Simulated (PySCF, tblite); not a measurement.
# C₅H₁₃BGe: geometry, infrared bands and NMR shifts

Wanted: the infrared bands and NMR shifts of C₅H₁₃BGe (`C=[CH][GeH2][BH]C(C)C`), by calculation.

The runs use tblite 0.8.0 and PySCF 2.14.0, with density-fitted response routines of our own; the level of theory stands in each step. All values are computed, except where a source is named. Atoms are numbered from 0 throughout.

## 1. The starting structure

20 atoms, charge 0, multiplicity 1; geometry from: force field or distance geometry start.

Bonds of the start (Å): C0–C1 1.31, C1–Ge2 1.92, Ge2–B3 2.02, B3–C4 1.57, C4–C5 1.53, C4–C6 1.48, C0–H7 1.08, C0–H8 1.10, C1–H9 1.11, Ge2–H10 1.55, Ge2–H11 1.57, B3–H12 1.20, C4–H13 1.12, C5–H14 1.10, C5–H15 1.11, C5–H16 1.10, C6–H17 1.12, C6–H18 1.11, C6–H19 1.12.

## 2. Optimising the geometry with GFN2-xTB

Job settings and geometry (Å):

```
{"job": {"kind": "relax", "xc": "GFN2-xTB", "basis": "xTB"}, "charge": 0, "multiplicity": 1}
C     -4.068900    -0.439600    -0.382800
C     -2.916400    -0.583000     0.231500
Ge    -1.296400    -0.130900    -0.697500
B      0.372400    -0.698800     0.286200
C      1.691700    -0.117900    -0.332700
C      1.504500     1.400600    -0.307700
C      2.935400    -0.429000     0.414800
H     -4.159100    -0.061300    -1.393400
H     -4.978600    -0.711000     0.181200
H     -2.910400    -0.969200     1.272700
H     -1.290700     1.404000    -0.894000
H     -1.263500    -0.910500    -2.056600
H      0.317800    -1.141000     1.401900
H      1.739200    -0.388100    -1.417100
H      1.060300     1.624900     0.677600
H      2.517800     1.833100    -0.437300
H      0.882700     1.771600    -1.139400
H      3.728700     0.257100     0.031100
H      3.254900    -1.477300     0.228000
H      2.873500    -0.223100     1.511000
```

On the command line:

```sh
$ OMP_NUM_THREADS=1 python probes_run.py task.json out
```

This one command runs all jobs of the session in turn.

**Question.** This job is followed by: GFN2-xTB harmonic vibrations, gas phase; GIAO PBE0/pcSseg-1 NMR shielding, non-relativistic, gas phase. Predict these results of the whole session: strongest single infrared mode (GFN2-xTB); zero-point energy (GFN2-xTB); 13C shifts against TMS (PBE0/pcSseg-1, means over atoms taken as alike); 1H shifts against TMS (PBE0/pcSseg-1, means over atoms taken as alike); 73Ge shifts against GeMe4 (PBE0/pcSseg-1); 11B shifts against BF3·OEt2 (PBE0/pcSseg-1); surface potential, least and greatest.

The runs gave:

| quantity | value |
| --- | --- |
| strongest single infrared mode (GFN2-xTB) | 1988 cm⁻¹, 547 km/mol |
| zero-point energy (GFN2-xTB) | 100.7 kcal/mol |
| 13C shifts against TMS (PBE0/pcSseg-1, means over atoms taken as alike) | 142.5, 140.9, 36.4, 19.2 ppm |
| 1H shifts against TMS (PBE0/pcSseg-1, means over atoms taken as alike) | 10.01, 6.44, 6.42, 6.22, 4.02, 2.50, 1.13 ppm |
| 73Ge shifts against GeMe4 (PBE0/pcSseg-1) | -257 ppm |
| 11B shifts against BF3·OEt2 (PBE0/pcSseg-1) | 110.2 ppm |
| surface potential, least and greatest | -0.69 V and 1.12 V |

In words: Over 284 steps the energy fell by 0.739 eV; of the close pairs, C4–C6 changed most, 1.484 to 1.544 Å. All 54 modes are real, so the xTB geometry is a minimum. The strongest single mode, at 1988 cm⁻¹, moves mainly H10. GFN2-xTB is a fitted tight-binding method: band positions and strengths are rough. Its intensities can rank the bands wrongly. The most deshielded carbon is C1 (alkene CH), at 142.5 ppm: as expected for a trigonal carbon in a double bond. At PBE0/pcSseg-1: The widest tensor belongs to C1: span 250 ppm, with a paramagnetic part of -216 ppm. By nearest atom (PBE0/pcSseg-1), the HOMO sits on C0, C1 about 21 % each; B3 16 % and the LUMO on B3 53 %; H12 12 %. Spin-orbit coupling is left out, which matters for shieldings and couplings at and beside the heavy atoms.

Wall-clock times with 20 atoms in the input: PBE0/pcSseg-1 NMR shielding in PySCF, 2.9 min, on one thread of Intel Xeon at 2.5 GHz. The times give a sense of scale. The hosts were shared, so the times are rough.
